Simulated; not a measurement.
**LaSb: how the settings move a single-point run**

Question: which choices in the input matter for LaSb? The cell is built on a prototype (h-MgO type) and needn't be the phase found in nature.

Method: reference: DFT, r2SCAN, plane waves, PAW.

3 further runs of the same task are left out: 1 for a known fault of the program, 2 that didn't finish.

**1. The system as given**

The structure is hexagonal, space group P6_3/mmc (No. 194). Conventional cell: a = 5.555 Å, b = 5.555 Å, c = 6.501 Å, α = 90.00°, β = 90.00°, γ = 120.00°. Around La (site symmetry -6m2) lie 5 Sb at 3.21 to 3.25 Å. Sb (site symmetry -6m2) is surrounded by 5 La at 3.21 to 3.25 Å.

Structure file:

```
La Sb
1.0
     5.55499    0.00000    0.00000
    -2.77749    4.81076    0.00000
     0.00000    0.00000    6.50137
La Sb
2 2
Direct
  0.33333 0.66667 0.25000
  0.66667 0.33333 0.75000
  0.66667 0.33333 0.25000
  0.33333 0.66667 0.75000
```

**2. The reference run**

Contents of input.yaml:

```yaml
crystal:
  lattice:
    - [5.554987635, 0.0, 0.0]
    - [-2.7774938175, 4.8107604096, 0.0]
    - [0.0, 0.0, 6.5013663283]
  atoms:
    - { symbol: La, position: [0.3333333333, 0.6666666667, 0.25] }
    - { symbol: La, position: [0.6666666667, 0.3333333333, 0.75] }
    - { symbol: Sb, position: [0.6666666667, 0.3333333333, 0.25] }
    - { symbol: Sb, position: [0.3333333333, 0.6666666667, 0.75] }
kpoints:
  mp_grid: { grid: [6, 6, 4] }
hamiltonian:
  xc: r2scan
scf:
  occupations: { method: fermi_dirac, width: 0.02 }
  n_extra_bands: 5
output:
  forces: true
  stress: true
  eigenvalues: true
  write_density: true
  write_potential: true
  elf: true
  volumetric_format: npy
```

On the command line:

```bash
$ dft run input.yaml --threads 4 --pin off --max-ram 3686MiB --backend cpu --events-out ev --progress --plain --runs-dir out
```

The program printed (excerpt; [...] marks lines left out):

```text
Warning: RAYON_NUM_THREADS=4 ignored (pool sized by the plan → 4); use --threads N
scf.n_extra_bands = 5 over 26 filled bands (N_el = 52.0): the run solves 31 bands
[...]
Pseudopotentials: kind: paw
Pseudopotential: La, paw, valence charge 11, recommended cutoff 500 eV (meta_gga), La.paw
Pseudopotential: Sb, paw, valence charge 15, recommended cutoff 500 eV (meta_gga), Sb.paw
Functional definition: r2SCAN
[...]
Crystal: 4 atoms, lattice volume = 173.741 Å³
Basis set: ecut = 500 eV, 4445 PW (Γ), exchange–correlation on 180×180×192 points (64 copies of the dense FFT grid, shifted against one another)
Bands: 31, of which v1, the nominal top of the filled ones, is band 26 counted from 1 (25 counted from 0)
Symmetry: 24 space group operations
Space group: P63/mmc (ITA 194), of the structure as read, at distance tolerance 5.6e-5 Å
k-points: 21 of 144
[...]
SCF iter   1: F=—  HF=-25532.659001 eV  |F-HF|=—  |Δ(HF+E_count)|=         —  Δρ=7.42e-3  dr2=1.63e-1  dr2_τ=9.95e-3  ethr=1.77e-3  ⟨swp⟩=8.8  Hψ=3350  notcnv=0
[...]
SCF iter   8: F=-25532.691043 eV  HF=-25532.691043 eV  |F-HF|=6.69e-9  |Δ(HF+E_count)|=   7.91e-8  Δρ=3.18e-6  dr2=2.71e-8  dr2_τ=3.44e-10  ethr=1.92e-10  ⟨swp⟩=21.5  Hψ=5992  notcnv=0
[...]
SCF converged after 8 iterations
Free energy (F): -25532.691043 eV
[...]
E sigma→0 (E₀):  -25532.691019 eV
Entropy (-TS):   -0.000048 eV (-0.012 meV/atom)
Fermi energy:    7.104073 eV
[...]
--- Forces (eV/Å), atoms counted from 1 ---
  atom   1  La    -0.00000000    -0.00000000     0.00000000
  atom   2  La     0.00000000     0.00000000     0.00000000
  atom   3  Sb     0.00000000     0.00000000     0.00000000
  atom   4  Sb    -0.00000000    -0.00000000     0.00000000
[...]
--- Stress (GPa, compression-positive) ---
        0.006587       0.000000       0.000000
       -0.000000       0.006587       0.000000
        0.000000       0.000000       0.003067
  P = ⅓ Tr σ = 0.0054 GPa (0.054 kbar)
--- Band table (eV; the first three rows and the last of 21) ---
[...]
```

Wall time 14 s (4 threads of an x86-64 CPU, shared host); peak memory 1 GiB.

**3. Changing settings: dispersion d4**

input.yaml, as its differences from that of step 2:

```diff
@@ -14,2 +14,3 @@
   xc: r2scan
+  dispersion: d4
 scf:
@@ -21,5 +22 @@
   eigenvalues: true
-  write_density: true
-  write_potential: true
-  elf: true
-  volumetric_format: npy
```

On the command line:

```bash
$ dft run input.yaml --threads 4 --pin off --max-ram 3686MiB --backend cpu --events-out ev --progress --plain --runs-dir out
```

The program printed (excerpt; [...] marks lines left out):

```text
Warning: RAYON_NUM_THREADS=4 ignored (pool sized by the plan → 4); use --threads N
scf.n_extra_bands = 5 over 26 filled bands (N_el = 52.0): the run solves 31 bands
[...]
Pseudopotentials: kind: paw
Pseudopotential: La, paw, valence charge 11, recommended cutoff 500 eV (meta_gga), La.paw
Pseudopotential: Sb, paw, valence charge 15, recommended cutoff 500 eV (meta_gga), Sb.paw
Functional definition: r2SCAN
[...]
Crystal: 4 atoms, lattice volume = 173.741 Å³
Basis set: ecut = 500 eV, 4445 PW (Γ), exchange–correlation on 180×180×192 points (64 copies of the dense FFT grid, shifted against one another)
Bands: 31, of which v1, the nominal top of the filled ones, is band 26 counted from 1 (25 counted from 0)
Symmetry: 24 space group operations
Space group: P63/mmc (ITA 194), of the structure as read, at distance tolerance 5.6e-5 Å
k-points: 21 of 144
[...]
SCF iter   1: F=—  HF=-25533.067708 eV  |F-HF|=—  |Δ(HF+E_count)|=         —  Δρ=7.42e-3  dr2=1.63e-1  dr2_τ=9.95e-3  ethr=1.77e-3  ⟨swp⟩=8.8  Hψ=3350  notcnv=0
[...]
SCF iter   8: F=-25533.099750 eV  HF=-25533.099750 eV  |F-HF|=6.68e-9  |Δ(HF+E_count)|=   7.91e-8  Δρ=3.18e-6  dr2=2.71e-8  dr2_τ=3.45e-10  ethr=1.92e-10  ⟨swp⟩=16.7  Hψ=3953  notcnv=0
[...]
SCF converged after 8 iterations
Free energy (F): -25533.099750 eV
[...]
E sigma→0 (E₀):  -25533.099726 eV
Entropy (-TS):   -0.000048 eV (-0.012 meV/atom)
Fermi energy:    7.104073 eV
[...]
--- Forces (eV/Å), atoms counted from 1 ---
  atom   1  La     0.00000000    -0.00000000     0.00000000
  atom   2  La     0.00000000     0.00000000     0.00000000
  atom   3  Sb     0.00000000     0.00000000     0.00000000
  atom   4  Sb    -0.00000000    -0.00000000     0.00000000
[...]
--- Stress (GPa, compression-positive) ---
       -0.376336       0.000000       0.000000
        0.000000      -0.376336       0.000000
        0.000000       0.000000      -0.365513
  P = ⅓ Tr σ = -0.3727 GPa (-3.727 kbar)
--- Band table (eV; the first three rows and the last of 21) ---
[...]
```

Wall time 13 s (4 threads of an x86-64 CPU, shared host); peak memory 1 GiB.

The energy moves by -102.2 meV/atom, nearly all of it the dispersion term itself (-102.2 meV/atom); that offset belongs to the model and is no gain or loss of stability; the pressure goes from 0.0 to -0.4 GPa.

**4. Changed: ecutwfc 300**

input.yaml, as its differences from that of step 2:

```diff
@@ -21,5 +21,3 @@
   eigenvalues: true
-  write_density: true
-  write_potential: true
-  elf: true
-  volumetric_format: npy
+basis:
+  ecutwfc: 300
```

On the command line:

```bash
$ dft run input.yaml --threads 4 --pin off --max-ram 3686MiB --backend cpu --events-out ev --progress --plain --runs-dir out
```

The program printed (excerpt; [...] marks lines left out):

```text
Warning: basis.ecutwfc = 300 eV is below the records' recommended 500 eV, and the density's cutoff is lower with it unless basis.ecutrho_ratio is high enough to keep the records' density cutoff: compare with a run at a higher cutoff
Warning: RAYON_NUM_THREADS=4 ignored (pool sized by the plan → 4); use --threads N
scf.n_extra_bands = 5 over 26 filled bands (N_el = 52.0): the run solves 31 bands
[...]
Pseudopotentials: kind: paw
Pseudopotential: La, paw, valence charge 11, recommended cutoff 500 eV (meta_gga), La.paw
Pseudopotential: Sb, paw, valence charge 15, recommended cutoff 500 eV (meta_gga), Sb.paw
Functional definition: r2SCAN
[...]
Crystal: 4 atoms, lattice volume = 173.741 Å³
Basis set: ecut = 300 eV, 2053 PW (Γ), exchange–correlation on 128×128×160 points (64 copies of the dense FFT grid, shifted against one another)
Bands: 31, of which v1, the nominal top of the filled ones, is band 26 counted from 1 (25 counted from 0)
Symmetry: 24 space group operations
Space group: P63/mmc (ITA 194), of the structure as read, at distance tolerance 5.6e-5 Å
k-points: 21 of 144
[...]
SCF iter   1: F=—  HF=-25532.323164 eV  |F-HF|=—  |Δ(HF+E_count)|=         —  Δρ=7.16e-3  dr2=1.60e-1  dr2_τ=1.57e-2  ethr=1.77e-3  ⟨swp⟩=8.3  Hψ=3436  notcnv=0
[...]
SCF iter   8: F=-25532.357374 eV  HF=-25532.357374 eV  |F-HF|=9.58e-9  |Δ(HF+E_count)|=   1.81e-8  Δρ=3.53e-6  dr2=2.73e-8  dr2_τ=3.45e-10  ethr=1.92e-10  ⟨swp⟩=15.8  Hψ=3742  notcnv=0
[...]
SCF converged after 8 iterations
Free energy (F): -25532.357374 eV
[...]
E sigma→0 (E₀):  -25532.357343 eV
Entropy (-TS):   -0.000061 eV (-0.015 meV/atom)
Fermi energy:    7.109345 eV
[...]
--- Forces (eV/Å), atoms counted from 1 ---
  atom   1  La     0.00000000    -0.00000000     0.00000000
  atom   2  La     0.00000000     0.00000000     0.00000000
  atom   3  Sb    -0.00000000     0.00000000     0.00000000
  atom   4  Sb     0.00000000    -0.00000000     0.00000000
[...]
--- Stress (GPa, compression-positive) ---
       -0.014057       0.000000       0.000000
        0.000000      -0.014057       0.000000
        0.000000       0.000000       0.000930
  P = ⅓ Tr σ = -0.0091 GPa (-0.091 kbar)
--- Band table (eV; the first three rows and the last of 21) ---
[...]
```

Run time: 7.9 s. Hardware: 4 threads of an x86-64 CPU, shared host; peak memory 0.64 GiB.

Changing the cutoff moves the energy by +83.4 meV/atom. The lower cutoff gives the higher energy: the smaller basis describes the state less well. The log warns that the cutoff is under what these potentials recommend, so the shift is basis error.

**5. Changing settings: mixing.beta 0.05**

input.yaml, as its differences from that of step 2:

```diff
@@ -17,2 +17,4 @@
   n_extra_bands: 5
+  mixing: { beta: 0.05 }
+  max_iter: 63
 output:
@@ -21,5 +23 @@
   eigenvalues: true
-  write_density: true
-  write_potential: true
-  elf: true
-  volumetric_format: npy
```

On the command line:

```bash
$ dft run input.yaml --threads 4 --pin off --max-ram 3686MiB --backend cpu --events-out ev --progress --plain --runs-dir out
```

The program printed (excerpt; [...] marks lines left out):

```text
Warning: RAYON_NUM_THREADS=4 ignored (pool sized by the plan → 4); use --threads N
scf.n_extra_bands = 5 over 26 filled bands (N_el = 52.0): the run solves 31 bands
[...]
Pseudopotentials: kind: paw
Pseudopotential: La, paw, valence charge 11, recommended cutoff 500 eV (meta_gga), La.paw
Pseudopotential: Sb, paw, valence charge 15, recommended cutoff 500 eV (meta_gga), Sb.paw
Functional definition: r2SCAN
[...]
Crystal: 4 atoms, lattice volume = 173.741 Å³
Basis set: ecut = 500 eV, 4445 PW (Γ), exchange–correlation on 180×180×192 points (64 copies of the dense FFT grid, shifted against one another)
Bands: 31, of which v1, the nominal top of the filled ones, is band 26 counted from 1 (25 counted from 0)
Symmetry: 24 space group operations
Space group: P63/mmc (ITA 194), of the structure as read, at distance tolerance 5.6e-5 Å
k-points: 21 of 144
[...]
SCF iter   1: F=—  HF=-25532.659001 eV  |F-HF|=—  |Δ(HF+E_count)|=         —  Δρ=7.42e-3  dr2=1.63e-1  dr2_τ=9.95e-3  ethr=1.77e-3  ⟨swp⟩=8.8  Hψ=3350  notcnv=0
[...]
SCF iter   9: F=-25532.691043 eV  HF=-25532.691043 eV  |F-HF|=1.58e-8  |Δ(HF+E_count)|=   2.17e-7  Δρ=3.46e-6  dr2=4.03e-8  dr2_τ=2.77e-10  ethr=1.92e-10  ⟨swp⟩=16.1  Hψ=4560  notcnv=0
[...]
SCF converged after 9 iterations
Free energy (F): -25532.691043 eV
[...]
E sigma→0 (E₀):  -25532.691019 eV
Entropy (-TS):   -0.000048 eV (-0.012 meV/atom)
Fermi energy:    7.104057 eV
[...]
--- Forces (eV/Å), atoms counted from 1 ---
  atom   1  La     0.00000000    -0.00000000     0.00000000
  atom   2  La     0.00000000     0.00000000     0.00000000
  atom   3  Sb     0.00000000     0.00000000     0.00000000
  atom   4  Sb     0.00000000    -0.00000000     0.00000000
[...]
--- Stress (GPa, compression-positive) ---
        0.006700       0.000000       0.000000
        0.000000       0.006700       0.000000
        0.000000       0.000000       0.002942
  P = ⅓ Tr σ = 0.0054 GPa (0.054 kbar)
--- Band table (eV; the first three rows and the last of 21) ---
[...]
```

It took 14 s on 4 threads of an x86-64 CPU, shared host; peak memory 1 GiB.

With the changed mixing the energy agrees within 0.5 meV/atom.

[end of part 1 of 2]
